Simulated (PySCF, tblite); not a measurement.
**C₅H₁₂SeSi: geometry, infrared bands and NMR shifts**

Aim: predict the infrared bands and NMR shifts of C₅H₁₂SeSi (`C[Si@H]1CC(C)(C)[Se]1`).

Programs: tblite 0.8.0 and PySCF 2.14.0, with density-fitted response routines of our own. Each step states its level of theory. These are calculated values for one molecule in the gas phase, unless marked as measured. Atoms are numbered from 0 throughout.

## (1) Starting geometry

19 atoms, charge 0, multiplicity 1; geometry from: force field or distance geometry start.

Bonds of the start (Å): C0–Si1 1.86, Si1–C2 1.85, C2–C3 1.54, C3–C4 1.52, C3–C5 1.51, C3–Se6 1.95, Se6–Si1 2.26, C0–H7 1.11, C0–H8 1.11, C0–H9 1.10, Si1–H10 1.47, C2–H11 1.10, C2–H12 1.12, C4–H13 1.11, C4–H14 1.13, C4–H15 1.10, C5–H16 1.12, C5–H17 1.10, C5–H18 1.10.

## (2) Relaxing the molecule with GFN2-xTB

What the job is given:

```
{"job": {"kind": "relax", "xc": "GFN2-xTB", "basis": "xTB"}, "charge": 0, "multiplicity": 1}
C      2.978000     0.248700    -0.336600
Si     1.438300    -0.733600    -0.696100
C      0.111500    -0.665800     0.595700
C     -0.959500     0.093400    -0.212200
C     -2.243500    -0.702700    -0.364700
C     -1.274400     1.433000     0.409500
Se    -0.102700     0.350000    -1.941400
H      3.189000     0.955300    -1.172900
H      2.917900     0.836600     0.602200
H      3.812100    -0.470400    -0.264600
H      1.772000    -2.096500    -1.128400
H      0.345200    -0.160600     1.540600
H     -0.287300    -1.691900     0.805000
H     -2.068500    -1.789800    -0.471600
H     -2.680600    -0.374600    -1.351500
H     -2.996000    -0.488400     0.413300
H     -1.112200     2.199300    -0.384100
H     -0.534800     1.598200     1.210600
H     -2.314500     1.469100     0.755000
```

Run with:

```sh
> OMP_NUM_THREADS=1 python probes_run.py task.json out
```

This one command runs all jobs of the session in turn.

Standard output:

```text
step      E/eV     max force
  0    -590.89965    1.653
  1    -591.09854    0.968
  2    -591.17311    0.530
  3    -591.21029    0.441
  4    -591.24805    0.545
  5    -591.26801    0.441
  6    -591.28010    0.315
  7    -591.28694    0.235
  8    -591.29253    0.261
  9    -591.29844    0.308
 10    -591.30365    0.200
 11    -591.30705    0.134
 12    -591.30962    0.139
 13    -591.31283    0.219
 14    -591.31679    0.240
 15    -591.32108    0.163
 16    -591.32566    0.189
 17    -591.33115    0.230
 18    -591.33843    0.271
 19    -591.34803    0.283
 20    -591.35899    0.210
 21    -591.37010    0.201
 22    -591.38152    0.283
 23    -591.39276    0.357
 24    -591.38400    0.618
 25    -591.40574    0.169
 26    -591.40917    0.137
 27    -591.41466    0.165
 28    -591.41676    0.151
 29    -591.42219    0.149
 30    -591.42520    0.155
 31    -591.42956    0.193
 32    -591.43438    0.220
 33    -591.43995    0.167
 34    -591.44468    0.137
 35    -591.44848    0.123
 36    -591.45042    0.242
 37    -591.45505    0.199
 38    -591.45912    0.129
 39    -591.46336    0.092
 40    -591.46621    0.126
 41    -591.46931    0.134
 42    -591.47230    0.161
 43    -591.47716    0.206
 44    -591.48388    0.200
 45    -591.49404    0.218
 46    -591.49819    0.155
 47    -591.50265    0.147
 48    -591.50428    0.143
 49    -591.50671    0.123
 50    -591.50923    0.098
 51    -591.51071    0.094
 52    -591.51261    0.091
 53    -591.51372    0.078
 54    -591.51469    0.072
 55    -591.51562    0.069
 56    -591.51647    0.080
 57    -591.51705    0.065
 58    -591.51749    0.046
 59    -591.51807    0.053
 60    -591.51860    0.066
 61    -591.51906    0.079
 62    -591.51940    0.060
 63    -591.51966    0.032
 64    -591.51985    0.028
 65    -591.51998    0.029
 66    -591.52008    0.032
 67    -591.52019    0.027
 68    -591.52030    0.020
 69    -591.52039    0.027
 70    -591.52046    0.028
 71    -591.52053    0.024
 72    -591.52065    0.028
 73    -591.52082    0.035
 74    -591.52104    0.038
 75    -591.52126    0.046
 76    -591.52147    0.045
 77    -591.52173    0.043
 78    -591.52210    0.049
 79    -591.52261    0.050
 80    -591.52310    0.056
 81    -591.52351    0.067
 82    -591.52391    0.067
 83    -591.52442    0.059
 84    -591.52493    0.067
 85    -591.52565    0.057
 86    -591.52635    0.077
 87    -591.52703    0.067
 88    -591.52777    0.067
 89    -591.52831    0.042
 90    -591.52838    0.123
 91    -591.52897    0.038
 92    -591.52924    0.030
 93    -591.52991    0.057
 94    -591.53020    0.054
 95    -591.53081    0.045
 96    -591.53127    0.052
 97    -591.53142    0.104
 98    -591.53182    0.043
 99    -591.53200    0.037
100    -591.53228    0.030
101    -591.53257    0.026
102    -591.53279    0.027
103    -591.53301    0.028
104    -591.53321    0.032
105    -591.53345    0.030
106    -591.53371    0.035
107    -591.53403    0.037
108    -591.53445    0.040
109    -591.53496    0.076
110    -591.53516    0.121
111    -591.53581    0.048
112    -591.53610    0.032
113    -591.53633    0.023
114    -591.53644    0.021
115    -591.53660    0.031
116    -591.53669    0.026
117    -591.53678    0.019
118    -591.53683    0.015
119    -591.53687    0.011
120    -591.53692    0.012
121    -591.53696    0.014
122    -591.53700    0.013
123    -591.53702    0.010
```

Step by step: (not every step is listed)

| step | energy from step 0 (eV) | largest force (eV/Å) |
| --- | --- | --- |
| 0 | 0.0000 | 1.6530 |
| 1 | -0.1989 | 0.9679 |
| 2 | -0.2735 | 0.5302 |
| 3 | -0.3106 | 0.4414 |
| 4 | -0.3484 | 0.5446 |
| 5 | -0.3684 | 0.4410 |
| 6 | -0.3804 | 0.3150 |
| 7 | -0.3873 | 0.2347 |
| 8 | -0.3929 | 0.2607 |
| 19 | -0.4484 | 0.2826 |
| 30 | -0.5256 | 0.1546 |
| 41 | -0.5697 | 0.1345 |
| 52 | -0.6130 | 0.0909 |
| 63 | -0.6200 | 0.0322 |
| 74 | -0.6214 | 0.0383 |
| 85 | -0.6260 | 0.0567 |
| 96 | -0.6316 | 0.0517 |
| 107 | -0.6344 | 0.0372 |
| 118 | -0.6372 | 0.0147 |
| 119 | -0.6372 | 0.0110 |
| 120 | -0.6373 | 0.0116 |
| 121 | -0.6373 | 0.0143 |
| 122 | -0.6374 | 0.0135 |
| 123 | -0.6374 | 0.0098 |

Close pairs (by a distance rule), those that changed most:

```
   bond  before (Å)  after (Å)  change (Å)
 C3–Se6       1.947      2.056      +0.109
 Si1–C2       1.853      1.906      +0.053
Si1–Se6       2.258      2.300      +0.042
 C4–H14       1.128      1.089      -0.039
 C0–Si1       1.861      1.897      +0.036
 C2–H12       1.121      1.089      -0.032
  C0–H7       1.115      1.085      -0.030
 C5–H16       1.115      1.089      -0.026
```

The final coordinates are the input of the step that follows.

## (3) Harmonic vibrations with GFN2-xTB

What the job is given:

```
{"job": {"kind": "ir", "xc": "GFN2-xTB", "basis": "xTB"}, "charge": 0, "multiplicity": 1}
C      3.070242     0.172918    -0.272195
Si     1.465041    -0.735592    -0.717385
C      0.067657    -0.663321     0.576310
C     -0.997367     0.124467    -0.212210
C     -2.244540    -0.694006    -0.480440
C     -1.335160     1.455394     0.430999
Se    -0.024066     0.470442    -1.989421
H      3.713912     0.249630    -1.142319
H      2.872667     1.179524     0.085551
H      3.614623    -0.360687     0.499675
H      1.699173    -2.071519    -1.275108
H      0.334887    -0.142564     1.495079
H     -0.310065    -1.643150     0.864395
H     -1.990712    -1.629196    -0.976462
H     -2.933993    -0.142537    -1.117261
H     -2.747269    -0.922041     0.459804
H     -2.013834     2.023779    -0.203065
H     -0.434493     2.046962     0.586309
H     -1.816506     1.290744     1.395446
```

Standard output:

```text
mode    cm-1     km/mol
  1     -21.2      0.54
  2     101.8      0.10
  3     122.7      0.79
  4     158.9      4.20
  5     230.8      0.37
  6     243.0      0.09
  7     249.6      1.33
  8     273.6      2.43
  9     282.2      1.20
 10     356.3     40.47
 11     389.4      0.20
 12     418.0      1.28
 13     502.3      1.40
 14     539.3    148.63
 15     609.9    112.14
 16     701.3     31.15
 17     741.6     48.71
 18     790.9     94.49
 19     815.6    123.48
 20     835.9    131.50
 21     851.7     22.27
 22     960.2      0.11
 23     982.6      5.73
 24     997.9      3.95
 25    1053.8     12.04
 26    1105.8     77.42
 27    1201.4      9.83
 28    1231.6     45.46
 29    1248.8      8.20
 30    1358.7     13.78
 31    1398.3     12.06
 32    1411.7      5.76
 33    1466.2      1.41
 34    1468.8      1.72
 35    1474.5      0.71
 36    1479.2      1.60
 37    1485.4      0.56
 38    1489.3      4.21
 39    1500.1      0.87
 40    2214.6    303.52
 41    2985.3     21.84
 42    2992.3      2.81
 43    2996.0     44.14
 44    2999.9     47.09
 45    3016.5     13.53
 46    3021.3     29.16
 47    3023.6     20.23
 48    3025.6     15.19
 49    3034.8     13.86
 50    3049.8     15.61
 51    3051.4     21.55
```

Which atoms move in the most intense modes:

| cm⁻¹ | km/mol | atoms |
| --- | --- | --- |
| 539 | 148.6 | H10 89 % |
| 610 | 112.1 | H10 82 % |
| 742 | 48.7 | C2 37 %, H11 29 % |
| 791 | 94.5 | Si1 22 %, C0 21 %, H9 17 %, C2 12 % |
| 816 | 123.5 | H9 32 %, H8 23 %, C0 16 % |
| 836 | 131.5 | H7 26 %, H8 20 %, Si1 19 %, C0 14 % |
| 1106 | 77.4 | C3 20 %, H18 17 %, H15 16 % |
| 2215 | 303.5 | H10 97 % |

## (4) Nuclear shieldings: PBE0/pcSseg-1

Same as in step 3 but for these lines:

```diff
@@ -1,2 +1,2 @@
-{"job": {"kind": "ir", "xc": "GFN2-xTB", "basis": "xTB"}, "charge": 0, "multiplicity": 1}
+{"job": {"kind": "nmr", "xc": "PBE0", "basis": "pcSseg-1"}, "charge": 0, "multiplicity": 1}
 C      3.070242     0.172918    -0.272195
```

Method: GIAO PBE0/pcSseg-1 NMR shielding, non-relativistic, gas phase.

Standard output:

```text
coarse grid: 69312 points
cycle   1  E = -2887.8270099186  dE = -4.664e-01  |g| = 7.894e-01  |ddm| = 4.013e+00
cycle   2  E = -2887.8283283449  dE = -1.318e-03  |g| = 5.815e-01  |ddm| = 8.979e-01
cycle   3  E = -2887.8928481763  dE = -6.452e-02  |g| = 1.283e-01  |ddm| = 5.365e-01
cycle   4  E = -2887.8967216992  dE = -3.874e-03  |g| = 4.086e-02  |ddm| = 1.602e-01
cycle   5  E = -2887.8971424079  dE = -4.207e-04  |g| = 1.678e-02  |ddm| = 6.061e-02
cycle   6  E = -2887.8972019341  dE = -5.953e-05  |g| = 1.166e-03  |ddm| = 1.540e-02
cycle   7  E = -2887.8972021811  dE = -2.469e-07  |g| = 6.465e-04  |ddm| = 2.200e-03
final grid: 145504 points
cycle   8  E = -2887.8971810823  dE = -1.585e-08  |g| = 8.288e-04  |ddm| = 2.965e-03
cycle   9  E = -2887.8971809092  dE =  1.731e-07  |g| = 1.150e-03  |ddm| = 2.100e-03
cycle  10  E = -2887.8971812572  dE = -3.480e-07  |g| = 1.383e-04  |ddm| = 1.255e-03
cycle  11  E = -2887.8971812618  dE = -4.567e-09  |g| = 1.435e-05  |ddm| = 1.432e-04
cycle  12  E = -2887.8971812619  dE = -4.638e-11  |g| = 4.633e-06  |ddm| = 2.437e-05
converged SCF energy = -2887.8971812619

GIAO shielding tensors (ppm)
atom      isotropic    diamagn.    paramagn.     s11        s22        s33       span
  0 C      182.209     253.039     -70.830    172.062    181.325    193.241     21.179
  1 Si     375.830     879.972    -504.143    290.714    358.762    478.013    187.299
  2 C      152.924     252.725     -99.801    124.007    139.258    195.508     71.502
  3 C      127.600     247.219    -119.619    109.229    112.171    161.400     52.171
  4 C      145.190     246.404    -101.215    124.498    132.970    178.102     53.604
  5 C      144.279     247.133    -102.853    123.319    131.428    178.090     54.771
  6 Se    1585.359    3004.229   -1418.870    982.760   1334.379   2438.938   1456.178
  7 H       31.026      27.789       3.238     26.896     28.108     38.074     11.178
  8 H       31.050      31.699      -0.649     26.465     30.062     36.623     10.159
  9 H       31.273      29.013       2.259     26.880     27.916     39.022     12.142
 10 H       26.142      28.957      -2.815     21.512     25.258     31.658     10.146
 11 H       29.865      33.510      -3.645     26.133     28.396     35.066      8.933
 12 H       29.676      32.903      -3.227     25.800     28.119     35.108      9.307
 13 H       29.328      30.669      -1.341     25.460     28.439     34.084      8.624
 14 H       30.026      30.630      -0.604     26.439     27.731     35.909      9.470
 15 H       30.359      30.375      -0.017     26.363     27.536     37.178     10.815
 16 H       30.013      31.196      -1.183     26.584     27.596     35.859      9.275
 17 H       29.365      31.337      -1.972     25.434     28.975     33.686      8.252
 18 H       30.358      30.939      -0.582     26.319     27.586     37.168     10.848
```

It took 79 s on 1 thread of Arm Neoverse N1, shared host; peak memory 1 GiB.

Shifts follow as δ = σ(reference) − σ, with reference shieldings (ppm) from runs at the same level and on the same kind of geometry: ¹H TMS 31.72, ¹³C TMS 186.9, ²⁹Si TMS 349.2, ⁷⁷Se Me2Se 1758. The references are single molecules in the gas phase. Atoms listed in one row are averaged.

| atoms | environment | σ (ppm) | δ (ppm) |
| --- | --- | --- | --- |
| C3 | fully substituted sp3 carbon bonded to Se | 127.6 | 59.3 |
| C5 | methyl carbon | 144.3 | 42.6 |
| C4 | methyl carbon | 145.2 | 41.7 |
| C2 | sp3 CH2 bonded to Si | 152.9 | 34.0 |
| C0 | methyl carbon bonded to Si | 182.2 | 4.7 |
| H10 | hydrogen on a silicon bonded to 2 C, Se, in a 4-membered ring | 26.14 | 5.57 |
| H12 | hydrogen on an sp3 CH2 bonded to Si | 29.68 | 2.04 |
| H11 | hydrogen on an sp3 CH2 bonded to Si | 29.86 | 1.85 |
| H13, H14, H15 | hydrogen on a methyl carbon | 29.90 | 1.81 |
| H16, H17, H18 | hydrogen on a methyl carbon | 29.91 | 1.81 |
| H7, H8, H9 | hydrogen on a methyl carbon bonded to Si | 31.12 | 0.60 |
| Si1 | silicon bonded to 2 C, Se, H, in a 4-membered ring | 375.8 | -26.7 |
| Se6 | selenium bonded to C, Si, in a 4-membered ring | 1585 | 173 |

Charges from the same density, by scheme (e):

```csv
atoms,Mulliken,IAO,Hirshfeld,ESP fit
C0,-0.62,-0.72,-0.21,-0.67
Si1,0.83,0.81,0.34,0.78
C2,-0.40,-0.55,-0.17,-0.80
C3,-0.61,0.01,0.03,0.58
C4,-0.11,-0.41,-0.13,-0.64
C5,-0.11,-0.41,-0.13,-0.67
Se6,-0.34,-0.22,-0.10,-0.37
```

Mayer bond orders: C0–Si1 0.96, Si1–C2 0.91, C2–C3 0.92, C3–C4 0.99, C3–C5 0.99, C3–Se6 1.02, Se6–Si1 0.96.

Ring of atoms Si1, C2, C3, Se6: NICS(0) -2.7, NICS(1) -0.2, NICS(1)zz 8.8 ppm (means of both faces).

## (5) Outcome

| quantity | value |
| --- | --- |
| strongest single infrared mode (GFN2-xTB) | 2215 cm⁻¹, 304 km/mol |
| zero-point energy (GFN2-xTB) | 97.1 kcal/mol |
| ¹³C shifts against TMS (PBE0/pcSseg-1) | 59.3, 42.6, 41.7, 34.0, 4.7 ppm |
| ¹H shifts against TMS (PBE0/pcSseg-1, means over atoms taken as alike) | 5.57, 2.04, 1.85, 1.81, 1.81, 0.60 ppm |
| ²⁹Si shifts against TMS (PBE0/pcSseg-1) | -26.7 ppm |
| ⁷⁷Se shifts against Me2Se (PBE0/pcSseg-1) | 173 ppm |

Relaxing lowered the energy by 0.637 eV in 123 steps; the close pair that moved most is C3–Se6, from 1.947 to 2.056 Å. The lowest mode is imaginary (21i cm⁻¹), so the xTB geometry is not a minimum. The strongest single mode, at 2215 cm⁻¹, moves mainly H10. GFN2-xTB is a fitted tight-binding method: band positions and strengths are rough. Its intensities can rank the bands wrongly. At PBE0/pcSseg-1: Shielding is most anisotropic at Se6 (span 1456 ppm, paramagnetic term -1419 ppm). Spin-orbit coupling is left out, which matters for shieldings and couplings at and beside the heavy atoms.
